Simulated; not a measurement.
# SbRu2: one candidate of a structure search

Aim: relax a trial structure of SbRu2 and see where it ends.

Program: an electronic-structure code. Level of theory: DFT PBE, scalar-relativistic, plane waves, PAW. These are calculated values, not measurements.

2 further runs of the same task are left out: 1 that didn't finish, 1 set aside as unsound or not needed.

## Step 1: Starting point

The structure is cubic, space group Fd-3m (No. 227). Conventional cell: a = 7.670 Å, b = 7.670 Å, c = 7.670 Å, α = 90.00°, β = 90.00°, γ = 90.00°. Around Sb (site symmetry -43m) lie 12 Ru at 3.18 Å and 4 Sb at 3.32 Å. Ru (site symmetry -3m) is surrounded by 6 Ru at 2.71 Å.

As a file:

```
CELL_PARAMETERS angstrom
0.00000 3.83519 3.83519
3.83519 0.00000 3.83519
3.83519 3.83519 0.00000
ATOMIC_POSITIONS crystal
Sb 0.50000 0.50000 0.50000
Sb 0.75000 0.75000 0.75000
Ru 0.12500 0.12500 0.12500
Ru 0.62500 0.12500 0.12500
Ru 0.12500 0.12500 0.62500
Ru 0.12500 0.62500 0.12500
```

A structure generator made this guess: species swapped into a database cell of LaRu2 (Fd-3m, No. 227), with Sb on the La sites. The dimensions are guesses.

## Step 2: The guess as it stands, on a coarse mesh

The input, input.yaml:

```yaml
crystal:
  lattice:
    - [0.0, 3.83519138, 3.83519138]
    - [3.83519138, 0.0, 3.83519138]
    - [3.83519138, 3.83519138, 0.0]
  atoms:
    - { symbol: Sb, position: [0.5, 0.5, 0.5] }
    - { symbol: Sb, position: [0.75, 0.75, 0.75] }
    - { symbol: Ru, position: [0.125, 0.125, 0.125] }
    - { symbol: Ru, position: [0.625, 0.125, 0.125] }
    - { symbol: Ru, position: [0.125, 0.125, 0.625] }
    - { symbol: Ru, position: [0.125, 0.625, 0.125] }
basis:
  ecutwfc: 420
kpoints:
  mp_grid: { grid: [4, 4, 4] }
hamiltonian:
  xc: pbe
scf:
  occupations: { method: gaussian, width: 0.1 }
  lower_state_search: "off"
output:
  forces: true
  stress: true
  eigenvalues: true
```

The run is started by

```sh
dft run input.yaml --threads 1 --pin off --max-ram 2048MiB --backend cpu --events-out ev --progress --plain --runs-dir out
```

Log, shortened:

```text
Warning: RAYON_NUM_THREADS=1 ignored (pool sized by the plan → 1); use --threads N
[...]
Pseudopotentials: kind: paw
Pseudopotential: Sb, paw, valence charge 15, recommended cutoff 420 eV (normal), Sb.paw
Pseudopotential: Ru, paw, valence charge 16, recommended cutoff 420 eV (normal), Ru.paw
Functional definition: PBE
[...]
Crystal: 6 atoms, lattice volume = 112.821 Å³
Basis set: ecut = 420 eV, 2229 PW (Γ), exchange–correlation on 80×80×80 points (8 copies of the dense FFT grid, shifted against one another)
Bands: 57, of which v1, the nominal top of the filled ones, is band 47 counted from 1 (46 counted from 0)
Symmetry: 48 space group operations
Space group: Fd-3m (ITA 227), of the structure as read, at distance tolerance 4.8e-5 Å
k-points: 8 of 64
[...]
SCF iter   1: F=—  HF=-36480.069072 eV  |F-HF|=—  |Δ(HF+E_count)|=         —  Δρ=6.48e-3  dr2=1.94e-2  ethr=1.77e-3  ⟨swp⟩=5.9  Hψ=1614  notcnv=0
[...]
SCF iter   6: F=-36480.068601 eV  HF=-36480.068602 eV  |F-HF|=1.73e-8  |Δ(HF+E_count)|=   3.88e-7  Δρ=6.48e-6  dr2=4.55e-8  ethr=1.06e-10  ⟨swp⟩=7.1  Hψ=2125  notcnv=0
[...]
SCF converged after 6 iterations
Free energy (F): -36480.068601 eV
[...]
E sigma→0 (E₀):  -36480.036108 eV
Entropy (-TS):   -0.064987 eV (-10.831 meV/atom)
Fermi energy:    16.682927 eV
[...]
--- Forces (eV/Å), atoms counted from 1 ---
  atom   1  Sb    -0.00000000    -0.00000000    -0.00000000
  atom   2  Sb     0.00000000    -0.00000000    -0.00000000
  atom   3  Ru     0.00000000    -0.00000000    -0.00000000
  atom   4  Ru     0.00000000    -0.00000000    -0.00000000
  atom   5  Ru     0.00000000    -0.00000000     0.00000000
  atom   6  Ru     0.00000000    -0.00000000     0.00000000
[...]
--- Stress (GPa, compression-positive) ---
      -12.489466       0.000000       0.000000
        0.000000     -12.489466      -0.000000
       -0.000000      -0.000000     -12.489466
  P = ⅓ Tr σ = -12.4895 GPa (-124.895 kbar)
--- Band table (eV; the first three rows and the last of 8) ---
[...]
```

It took 2.8 s on 1 thread of Arm Neoverse V2, shared host; peak memory 0.38 GiB.

The probe gives pressure -12.5 GPa, largest force 0.00 eV/Å, gap on this mesh none (metal). A guess like this is first relaxed loosely on the coarse mesh.

## Step 3: Coarse relaxation

input.yaml: that of step 2 with these lines changed.

```diff
@@ -25 +25,6 @@
   eigenvalues: true
+relax:
+  adjacent_minimum: "off"
+  f_tol: 0.04
+  max_steps: 70
+  cell: { stress_tol: 0.4 }
```

The run is started by

```sh
dft run input.yaml --threads 1 --pin off --max-ram 2048MiB --backend cpu --events-out ev --progress --plain --runs-dir out
```

Log:

```text
Warning: RAYON_NUM_THREADS=1 ignored (pool sized by the plan → 1); use --threads N
Engine: dft, aarch64-unknown-linux-gnu
[... 4 set-up lines as earlier in the session ...]
  parameter kappa = 0.804
  parameter beta = 0.06672455060314922
  exchange = pbe_x(kappa = kappa, mu = beta*pi^2/3)
  correlation = pbe_c(beta = beta)
Crystal: 6 atoms, lattice volume = 112.821 Å³
Basis set: ecut = 420 eV, 2229 PW (Γ), exchange–correlation on 80×80×80 points (8 copies of the dense FFT grid, shifted against one another)
Bands: 57, of which v1, the nominal top of the filled ones, is band 47 counted from 1 (46 counted from 0)
[... 2 set-up lines as earlier in the session ...]
k-points: 8 of 64
Non-local potential: Sb, projectors of the file, l = 0: 2, l = 1: 2, l = 2: 2, l = 3: 2
Non-local potential: Ru, projectors of the file, l = 0: 3, l = 1: 2, l = 2: 2, l = 3: 1
PAW form: soft (Blöchl's): semilocal exchange-correlation on the pseudo side does not see the compensation charge
PAW one-centre angular grid: Sb, 590 points (default); XC on 64 Gauss nodes
PAW one-centre angular grid: Ru, 590 points (default); XC on 64 Gauss nodes
Initial density: superposition of atomic densities (neutral atoms: chi_scale 0, normalization atom), corrected by the library's trained network
Initial wavefunctions: pseudopotential atomic-orbital guess
Functional: x = pbe(κ = 0.804, μ = 0.2195149727645171), c = pbe(β = 0.06672455060314922)
SCF iter   1: F=—  HF=-36480.069072 eV  |F-HF|=—  |Δ(HF+E_count)|=         —  Δρ=6.48e-3  dr2=1.94e-2  ethr=1.77e-3  ⟨swp⟩=5.9  Hψ=1614  notcnv=0
preconditioner: auto → Kerker (q_TF=auto, 2.647 Å⁻¹)  [metal: Δε(μ)=0.046 eV  Ē_g=5.174 eV  σ=0.100 eV  W_gap=0.25  n_scr=26 (ndim 8)  ℏωp=22.7 eV  f_vac=0.000  D(μ)=13.27/eV (n_scr^D=168)]
SCF iter   2: F=—  HF=-36480.067977 eV  |F-HF|=—  |Δ(HF+E_count)|=   1.10e-3  Δρ=2.68e-3  dr2=3.11e-3  ethr=2.06e-5  ⟨swp⟩=2.9  Hψ=903  notcnv=0
SCF iter   3: F=—  HF=-36480.068541 eV  |F-HF|=—  |Δ(HF+E_count)|=   5.64e-4  Δρ=6.25e-4  dr2=3.00e-4  ethr=3.31e-6  ⟨swp⟩=2.1  Hψ=603  notcnv=0
SCF iter   4: F=—  HF=-36480.068609 eV  |F-HF|=—  |Δ(HF+E_count)|=   6.84e-5  Δρ=9.34e-5  dr2=1.48e-5  ethr=3.19e-7  ⟨swp⟩=2.5  Hψ=678  notcnv=0
SCF iter   5: F=—  HF=-36480.068602 eV  |F-HF|=—  |Δ(HF+E_count)|=   7.42e-6  Δρ=2.42e-5  dr2=1.62e-6  ethr=1.58e-8  ⟨swp⟩=2.4  Hψ=751  notcnv=0
SCF iter   6: F=-36480.068601 eV  HF=-36480.068602 eV  |F-HF|=1.79e-8  |Δ(HF+E_count)|=   3.91e-7  Δρ=6.47e-6  dr2=4.60e-8  ethr=1.06e-10  ⟨swp⟩=7.6  Hψ=2167  notcnv=0
SCF 1 converged in 6 iterations: F = -36480.068601 eV  dr2 = 4.60e-8
relax step   1: F+E_penalty+E_count = -36480.06860150 eV  Δ(F+E_penalty+E_count) = +0.000e0 eV  max|allowed force component| = 5.860e-17 eV/Å  Δτ_max = 0.0000 Å  P = -12.489 GPa  Ω = 112.821 Å³  (6 SCF iters, dr2 threshold 1.00e-7 eV, accepted)
Crystal: 6 atoms, lattice volume = 97.112 Å³
Basis set: ecut = 420 eV, 1917 PW (Γ), exchange–correlation on 80×80×80 points (8 copies of the dense FFT grid, shifted against one another)
Initial density: handed on by an earlier stage of this run
Initial wavefunctions: those handed on with the density
iter 1 solved again at ethr=3.20e-5 eV; its pass at ethr=3.10e-3 eV (dr2=3.01e-2 eV) is discarded
SCF iter   1: F=—  HF=-36480.254183 eV  |F-HF|=—  |Δ(HF+E_count)|=         —  Δρ=6.39e-3  dr2=3.09e-2  ethr=3.20e-5  ⟨swp⟩=1.6  Hψ=2343  notcnv=0
preconditioner: auto → Kerker (q_TF=auto, 2.714 Å⁻¹)  [metal: Δε(μ)=0.012 eV  Ē_g=14.401 eV  σ=0.100 eV  W_gap=0.07  n_scr=26 (ndim 8)  ℏωp=29.7 eV  f_vac=0.000  D(μ)=14.73/eV (n_scr^D=258)]
SCF iter   2: F=—  HF=-36480.250507 eV  |F-HF|=—  |Δ(HF+E_count)|=   3.68e-3  Δρ=3.78e-3  dr2=1.08e-2  ethr=3.20e-5  ⟨swp⟩=1.0  Hψ=456  notcnv=0
SCF iter   3: F=—  HF=-36480.249234 eV  |F-HF|=—  |Δ(HF+E_count)|=   1.27e-3  Δρ=6.68e-4  dr2=7.17e-4  ethr=1.15e-5  ⟨swp⟩=2.0  Hψ=588  notcnv=0
SCF iter   4: F=—  HF=-36480.249096 eV  |F-HF|=—  |Δ(HF+E_count)|=   1.38e-4  Δρ=1.34e-4  dr2=2.96e-5  ethr=7.63e-7  ⟨swp⟩=2.0  Hψ=525  notcnv=0
SCF iter   5: F=—  HF=-36480.249085 eV  |F-HF|=—  |Δ(HF+E_count)|=   1.17e-5  Δρ=3.00e-5  dr2=1.55e-6  ethr=3.15e-8  ⟨swp⟩=2.0  Hψ=577  notcnv=0
SCF iter   6: F=-36480.249084 eV  HF=-36480.249084 eV  |F-HF|=2.73e-8  |Δ(HF+E_count)|=   2.74e-7  Δρ=8.70e-6  dr2=5.81e-8  ethr=6.38e-10  ⟨swp⟩=5.5  Hψ=1699  notcnv=0
SCF 2 converged in 6 iterations: F = -36480.249084 eV  dr2 = 5.81e-8
relax step   2: F+E_penalty+E_count = -36480.24908420 eV  Δ(F+E_penalty+E_count) = -1.805e-1 eV  max|allowed force component| = 1.820e-16 eV/Å  Δτ_max = 0.0000 Å  P = +12.362 GPa  Ω = 97.112 Å³  energy of the carried Pulay correction = +5.379e-3 eV  (6 SCF iters, dr2 threshold 6.00e-7 eV, accepted)
Crystal: 6 atoms, lattice volume = 104.339 Å³
Basis set: ecut = 420 eV, 2085 PW (Γ), exchange–correlation on 80×80×80 points (8 copies of the dense FFT grid, shifted against one another)
iter 1 solved again at ethr=7.68e-6 eV; its pass at ethr=3.10e-3 eV (dr2=7.21e-3 eV) is discarded
SCF iter   1: F=—  HF=-36480.469083 eV  |F-HF|=—  |Δ(HF+E_count)|=         —  Δρ=3.17e-3  dr2=8.21e-3  ethr=7.68e-6  ⟨swp⟩=2.0  Hψ=2342  notcnv=0
preconditioner: auto → Kerker (q_TF=auto, 2.681 Å⁻¹)  [metal: Δε(μ)=0.017 eV  Ē_g=5.646 eV  σ=0.100 eV  W_gap=0.09  n_scr=26 (ndim 8)  ℏωp=23.6 eV  f_vac=0.000  D(μ)=14.00/eV (n_scr^D=180)]
SCF iter   2: F=—  HF=-36480.468507 eV  |F-HF|=—  |Δ(HF+E_count)|=   5.76e-4  Δρ=1.95e-3  dr2=3.52e-3  ethr=7.68e-6  ⟨swp⟩=1.0  Hψ=456  notcnv=0
SCF iter   3: F=—  HF=-36480.468070 eV  |F-HF|=—  |Δ(HF+E_count)|=   4.37e-4  Δρ=2.79e-4  dr2=1.71e-4  ethr=3.75e-6  ⟨swp⟩=2.1  Hψ=570  notcnv=0
SCF iter   4: F=—  HF=-36480.468036 eV  |F-HF|=—  |Δ(HF+E_count)|=   3.40e-5  Δρ=6.75e-5  dr2=7.37e-6  ethr=1.82e-7  ⟨swp⟩=2.1  Hψ=551  notcnv=0
SCF iter   5: F=—  HF=-36480.468034 eV  |F-HF|=—  |Δ(HF+E_count)|=   2.21e-6  Δρ=2.06e-5  dr2=7.13e-7  ethr=7.84e-9  ⟨swp⟩=2.0  Hψ=607  notcnv=0
SCF iter   6: F=-36480.468033 eV  HF=-36480.468033 eV  |F-HF|=1.31e-8  |Δ(HF+E_count)|=   1.35e-7  Δρ=6.04e-6  dr2=3.51e-8  ethr=6.38e-10  ⟨swp⟩=5.6  Hψ=1673  notcnv=0
SCF 3 converged in 6 iterations: F = -36480.468033 eV  dr2 = 3.51e-8
relax step   3: F+E_penalty+E_count = -36480.46803347 eV  Δ(F+E_penalty+E_count) = -2.189e-1 eV  max|allowed force component| = 1.311e-16 eV/Å  Δτ_max = 0.0000 Å  P = -1.648 GPa  Ω = 104.339 Å³  energy of the carried Pulay correction = +2.808e-3 eV  (6 SCF iters, dr2 threshold 6.00e-7 eV, accepted)
Crystal: 6 atoms, lattice volume = 103.434 Å³
iter 1 solved again at ethr=9.62e-8 eV; its pass at ethr=3.10e-3 eV (dr2=9.05e-5 eV) is discarded
SCF iter   1: F=—  HF=-36480.473532 eV  |F-HF|=—  |Δ(HF+E_count)|=         —  Δρ=3.72e-4  dr2=1.17e-4  ethr=9.62e-8  ⟨swp⟩=3.0  Hψ=2214  notcnv=0
preconditioner: auto → Kerker (q_TF=auto, 2.685 Å⁻¹)  [metal: Δε(μ)=0.015 eV  Ē_g=5.707 eV  σ=0.100 eV  W_gap=0.09  n_scr=26 (ndim 8)  ℏωp=23.7 eV  f_vac=0.000  D(μ)=14.27/eV (n_scr^D=228)]
SCF iter   2: F=—  HF=-36480.473520 eV  |F-HF|=—  |Δ(HF+E_count)|=   1.20e-5  Δρ=2.22e-4  dr2=4.17e-5  ethr=9.62e-8  ⟨swp⟩=1.2  Hψ=477  notcnv=0
SCF iter   3: F=—  HF=-36480.473516 eV  |F-HF|=—  |Δ(HF+E_count)|=   4.50e-6  Δρ=3.92e-5  dr2=2.71e-6  ethr=4.44e-8  ⟨swp⟩=2.0  Hψ=581  notcnv=0
iter 4 did not close the SCF: its close was put off for the readings that it lacked (scf_convergence_deferred on its scf_iter line)
SCF iter   4: F=-36480.473515 eV  HF=-36480.473515 eV  |F-HF|=8.24e-8  |Δ(HF+E_count)|=   4.67e-7  Δρ=7.63e-6  dr2=1.10e-7  ethr=2.88e-9  ⟨swp⟩=2.1  Hψ=535  notcnv=0
iter 5 did not close the SCF: its close was put off for the readings that it lacked (scf_convergence_deferred on its scf_iter line)
SCF iter   5: F=-36480.473515 eV  HF=-36480.473515 eV  |F-HF|=5.92e-9  |Δ(HF+E_count)|=   2.53e-8  Δρ=1.96e-6  dr2=6.68e-9  ethr=1.17e-10  ⟨swp⟩=2.0  Hψ=560  notcnv=0
SCF iter   6: F=-36480.473515 eV  HF=-36480.473515 eV  |F-HF|=1.53e-10  |Δ(HF+E_count)|=   1.25e-9  Δρ=5.91e-7  dr2=3.42e-10  ethr=7.10e-12  ⟨swp⟩=2.0  Hψ=1204  notcnv=0
SCF 4 converged in 6 iterations: F = -36480.473515 eV  dr2 = 3.42e-10
relax step   4: F+E_penalty+E_count = -36480.47351546 eV  Δ(F+E_penalty+E_count) = -5.482e-3 eV  max|allowed force component| = 1.912e-16 eV/Å  Δτ_max = 0.0000 Å  P = -0.170 GPa  Ω = 103.434 Å³  energy of the carried Pulay correction = +3.120e-3 eV  (6 SCF iters, dr2 threshold 6.00e-7 eV, accepted)
Basis set: ecut = 420 eV, 2085 PW (Γ), exchange–correlation on 72×72×72 points (8 copies of the dense FFT grid, shifted against one another)
Initial wavefunctions: pseudopotential atomic-orbital guess (no wavefunctions were taken with the density)
iter 1 solved again at ethr=6.00e-8 eV; its pass at ethr=3.10e-3 eV (dr2=5.64e-5 eV) is discarded
SCF iter   1: F=—  HF=-36480.469265 eV  |F-HF|=—  |Δ(HF+E_count)|=         —  Δρ=2.38e-4  dr2=9.43e-6  ethr=6.00e-8  ⟨swp⟩=3.1  Hψ=2873  notcnv=0
preconditioner: auto → Kerker (q_TF=auto, 2.685 Å⁻¹)  [metal: Δε(μ)=0.016 eV  Ē_g=5.706 eV  σ=0.100 eV  W_gap=0.09  n_scr=26 (ndim 8)  ℏωp=23.7 eV  f_vac=0.000  D(μ)=14.28/eV (n_scr^D=228)]
SCF iter   2: F=—  HF=-36480.469276 eV  |F-HF|=—  |Δ(HF+E_count)|=   1.16e-5  Δρ=1.23e-4  dr2=2.27e-6  ethr=1.00e-8  ⟨swp⟩=2.0  Hψ=838  notcnv=0
SCF iter   3: F=—  HF=-36480.469280 eV  |F-HF|=—  |Δ(HF+E_count)|=   4.05e-6  Δρ=1.11e-5  dr2=4.88e-8  ethr=2.42e-9  ⟨swp⟩=2.0  Hψ=834  notcnv=0
iter 4 did not close the SCF: its close was put off for the readings that it lacked (scf_convergence_deferred on its scf_iter line)
SCF iter   4: F=-36480.469280 eV  HF=-36480.469280 eV  |F-HF|=1.47e-9  |Δ(HF+E_count)|=   1.88e-8  Δρ=1.21e-6  dr2=2.43e-9  ethr=5.19e-11  ⟨swp⟩=2.0  Hψ=574  notcnv=0
iter 5 did not close the SCF: its close was put off for the readings that it lacked (scf_convergence_deferred on its scf_iter line)
SCF iter   5: F=-36480.469280 eV  HF=-36480.469280 eV  |F-HF|=2.26e-10  |Δ(HF+E_count)|=  4.29e-10  Δρ=3.15e-7  dr2=2.64e-10  ethr=2.59e-12  ⟨swp⟩=2.4  Hψ=749  notcnv=0
SCF iter   6: F=-36480.469280 eV  HF=-36480.469280 eV  |F-HF|=1.46e-11  |Δ(HF+E_count)|=  6.55e-11  Δρ=6.89e-8  dr2=4.59e-12  ethr=1.00e-12  ⟨swp⟩=2.0  Hψ=1256  notcnv=0
SCF 5 converged in 6 iterations: F = -36480.469280 eV  dr2 = 4.59e-12
relax step   5: F+E_penalty+E_count = -36480.46928034 eV  Δ(F+E_penalty+E_count) = +4.235e-3 eV  max|allowed force component| = 1.958e-16 eV/Å  Δτ_max = 0.0000 Å  P = -0.136 GPa  Ω = 103.434 Å³  stress off target by 1.36e-1 GPa  SCF on the basis re-selected at this cell (its energy is not comparable with the rows above)  (6 SCF iters)
basis re-selected at this cell: Δ(F+E_penalty+E_count) = +4.235e-3 eV, ΔP = +0.034 GPa vs the last step (what re-selecting the basis moved, of the pressure what is left beyond the Pulay correction that the steps carried, after the strain that the cell walked since its last selection, with what the two solves' SCF thresholds leave and, on support functions, any second-order correction that the steps lacked; it is no measure of the basis error at this ecutwfc). The dense FFT grid was sized anew with the basis: this SCF ran on 36×36×36 points, the steps before it on 40×40×40, so part of this shift can come from that change (see relax.cell in the input reference). This SCF's stress stands 1.36e-1 GPa from its target on what of the cell is left free (relax.cell.stress_tol is 4.00e-1 GPa) and its largest allowed force component is 1.96e-16 eV/Å (relax.f_tol is 4.00e-2 eV/Å): within both
SCF converged after 6 iterations
Free energy (F): -36480.469280 eV
Harris-Foulkes:  -36480.469280 eV  (|F-HF|=1.46e-11)
Internal energy: -36480.397868 eV  (E = F + TS)
E sigma→0 (E₀):  -36480.433574 eV
Entropy (-TS):   -0.071413 eV (-11.902 meV/atom)
Fermi energy:    18.645271 eV
--- Per-component energies (eV) ---
  E_band       = -585.000957
  E_kinetic    = 2478.733846
  E_local      = -8516.038739  (includes V_loc(G=0)·N_el)
  E_nonlocal   = 2107.709774
  E_hartree    = 3187.913941
  E_xc         = -1038.446252
  E_vxc        = -1148.473486  (∫ρ·V_xc dr)
  E_paw        = -22998.689663  (= ΣΔE_a)
  E_vpaw       = -1882.759569  (= ΣTr[D̂ρ^β])
  E_aug_tail   = -0.000744  (compensation charges beyond the density's cutoff)
  E_ewald      = -11701.580031
  E_smearing   = -0.071413  (= −TS)
  E_closure    = -0.000000  (closes the sum)
  Σ components = -36480.469280   (vs F -36480.469280, Δ=0.00e0)
--- Forces (eV/Å), atoms counted from 1 ---
  atom   1  Sb     0.00000000     0.00000000     0.00000000
  atom   2  Sb    -0.00000000    -0.00000000    -0.00000000
  atom   3  Ru     0.00000000     0.00000000     0.00000000
  atom   4  Ru    -0.00000000    -0.00000000    -0.00000000
  atom   5  Ru     0.00000000    -0.00000000    -0.00000000
  atom   6  Ru     0.00000000    -0.00000000     0.00000000
  max |Σ_I F_I| component: 4.63e-17 eV/Å
--- Stress (GPa, compression-positive) ---
       -0.136292      -0.000000       0.000000
       -0.000000      -0.136292      -0.000000
        0.000000       0.000000      -0.136292
  P = ⅓ Tr σ = -0.1363 GPa (-1.363 kbar)
--- Band table (eV; the first three rows and the last of 8) ---
  k-point 0: bands = ["-53.9569", "-53.8074", "-53.8074", "-53.8074", "-24.7602", "-24.1542", "-24.1542", "-24.1542", "-23.9389", "-23.9389", "-23.5878", "-23.5878", "-23.5878", "-23.5704", "-23.5704", "-23.5704", "-10.8791", "-10.8791", "-10.8791", "-10.8595", "-10.8595", "-10.8181", "-10.8181", "-10.8163", "-10.8163", "-10.8163", "6.2959", "11.4638", "12.1507", "12.8859", "12.8859", "12.8859", "14.0787", "14.0787", "14.0787", "15.0337", "15.0337", "16.7808", "16.7808", "16.7808", "18.4721", "18.4721", "18.4721", "18.4904", "18.4904", "18.4904", "18.7006", "18.7006", "19.5648", "20.5410", "20.5410", "20.5410", "21.0453", "21.0453", "21.0453", "21.6043", "21.6286"]
  k-point 1: bands = ["-53.9414", "-53.8232", "-53.8074", "-53.8074", "-24.6703", "-24.1354", "-24.1161", "-24.1161", "-23.9120", "-23.9120", "-23.7076", "-23.6448", "-23.6448", "-23.5818", "-23.5818", "-23.5703", "-10.8820", "-10.8820", "-10.8755", "-10.8554", "-10.8554", "-10.8242", "-10.8242", "-10.8204", "-10.8119", "-10.8119", "6.7446", "10.0619", "12.5234", "13.2350", "13.2350", "13.6930", "14.3011", "14.3011", "14.7171", "15.1436", "15.1436", "15.8179", "16.3640", "16.3640", "17.8036", "17.8036", "17.8597", "18.4057", "18.5324", "18.5324", "19.0050", "19.0050", "19.2167", "19.2167", "20.0834", "20.4100", "20.8159", "20.8159", "21.0449", "22.5428", "23.6443"]
  k-point 2: bands = ["-53.9199", "-53.8452", "-53.8074", "-53.8074", "-24.5631", "-24.0801", "-24.0801", "-24.0738", "-23.8873", "-23.8019", "-23.8019", "-23.7939", "-23.7939", "-23.5824", "-23.5824", "-23.5703", "-10.8837", "-10.8837", "-10.8732", "-10.8527", "-10.8527", "-10.8269", "-10.8269", "-10.8233", "-10.8106", "-10.8106", "7.5109", "8.9453", "12.4417", "13.6546", "13.8078", "13.8078", "14.4566", "14.4566", "15.0508", "15.0508", "15.7264", "16.2930", "16.5405", "16.5405", "16.7514", "16.7514", "17.1720", "18.3414", "18.4118", "18.4118", "18.6603", "18.6603", "18.8005", "18.8005", "19.5314", "20.0130", "21.0445", "21.7035", "21.7035", "23.1358", "24.2146"]
  k-point 7: bands = ["-53.8826", "-53.8826", "-53.8075", "-53.8075", "-24.3411", "-24.3411", "-23.9849", "-23.9849", "-23.8660", "-23.8660", "-23.8131", "-23.8131", "-23.6553", "-23.6553", "-23.6511", "-23.6511", "-10.8896", "-10.8896", "-10.8516", "-10.8516", "-10.8408", "-10.8408", "-10.8359", "-10.8359", "-10.8048", "-10.8048", "8.3338", "8.3338", "12.6177", "12.6177", "14.5541", "14.5541", "14.5758", "14.5758", "15.0943", "15.0943", "15.5978", "15.5978", "16.1459", "16.1459", "17.0763", "17.0763", "17.3693", "17.3693", "18.0603", "18.0603", "18.5630", "18.5630", "19.1993", "19.1993", "20.0190", "20.0190", "20.3652", "20.3652", "22.8949", "22.8949", "25.3671"]
--- Relaxed structure (4 steps of the walk, 4 accepted, 1 SCFs on fresh bases) ---
  F+E_penalty+E_count = -36480.46928034 eV   max|allowed force component| = 1.958e-16 eV/Å   (the final SCF, on the basis selected at the relaxed cell)
  cell:  # Å, volume = 103.4337 Å³
    - [1.6814727708555446e-33, 3.7257244003847907, 3.7257244003847907]
    - [3.7257244003847907, 2.7005471774346634e-33, 3.7257244003847907]
    - [3.7257244003847907, 3.7257244003847907, 2.929838918914965e-34]
  atoms:
    - { symbol: Sb, position: [0.49999999999999994, 0.49999999999999994, 0.49999999999999994] }
    - { symbol: Sb, position: [0.75, 0.75, 0.75] }
    - { symbol: Ru, position: [0.12499999999999999, 0.12499999999999999, 0.12499999999999999] }
    - { symbol: Ru, position: [0.625, 0.125, 0.125] }
    - { symbol: Ru, position: [0.12499999999999999, 0.12499999999999999, 0.625] }
    - { symbol: Ru, position: [0.125, 0.625, 0.125] }
```

Wall time 15 s (1 thread of Arm Neoverse V2, shared host); peak memory 0.39 GiB.

The steps of the relaxation:

```
step  E - E(step 1) (eV/cell)  largest force component (eV/Å)  pressure (GPa)  volume (Å³)
   1                   0.0000                          0.0000          -12.49       112.82
   2                  -0.1805                          0.0000           12.36        97.11
   3                  -0.3994                          0.0000           -1.65       104.34
   4                  -0.4049                          0.0000           -0.17       103.43
   5                  -0.4007                          0.0000           -0.14       103.43
```

Step 1 is the start. Step 5 repeats the geometry before it on a plane-wave basis chosen anew for that cell, so its energy need not be comparable with the rows above.

Lengths and angles in the start's conventional setting:

|  | before | after | change |
| --- | --- | --- | --- |
| a (Å) | 7.670 | 7.451 | -2.9 % |
| b (Å) | 7.670 | 7.451 | -2.9 % |
| c (Å) | 7.670 | 7.451 | -2.9 % |
| volume (Å³/atom) | 18.80 | 17.24 | -8.3 % |
| shortest distance (Å) | 2.712 | 2.634 | -2.9 % |
| space group (0.01 Å) | Fd-3m | Fd-3m | same |

The run keeps the 48 symmetry operations of the start, so it could not have lowered the symmetry.

[end of part 1 of 2]
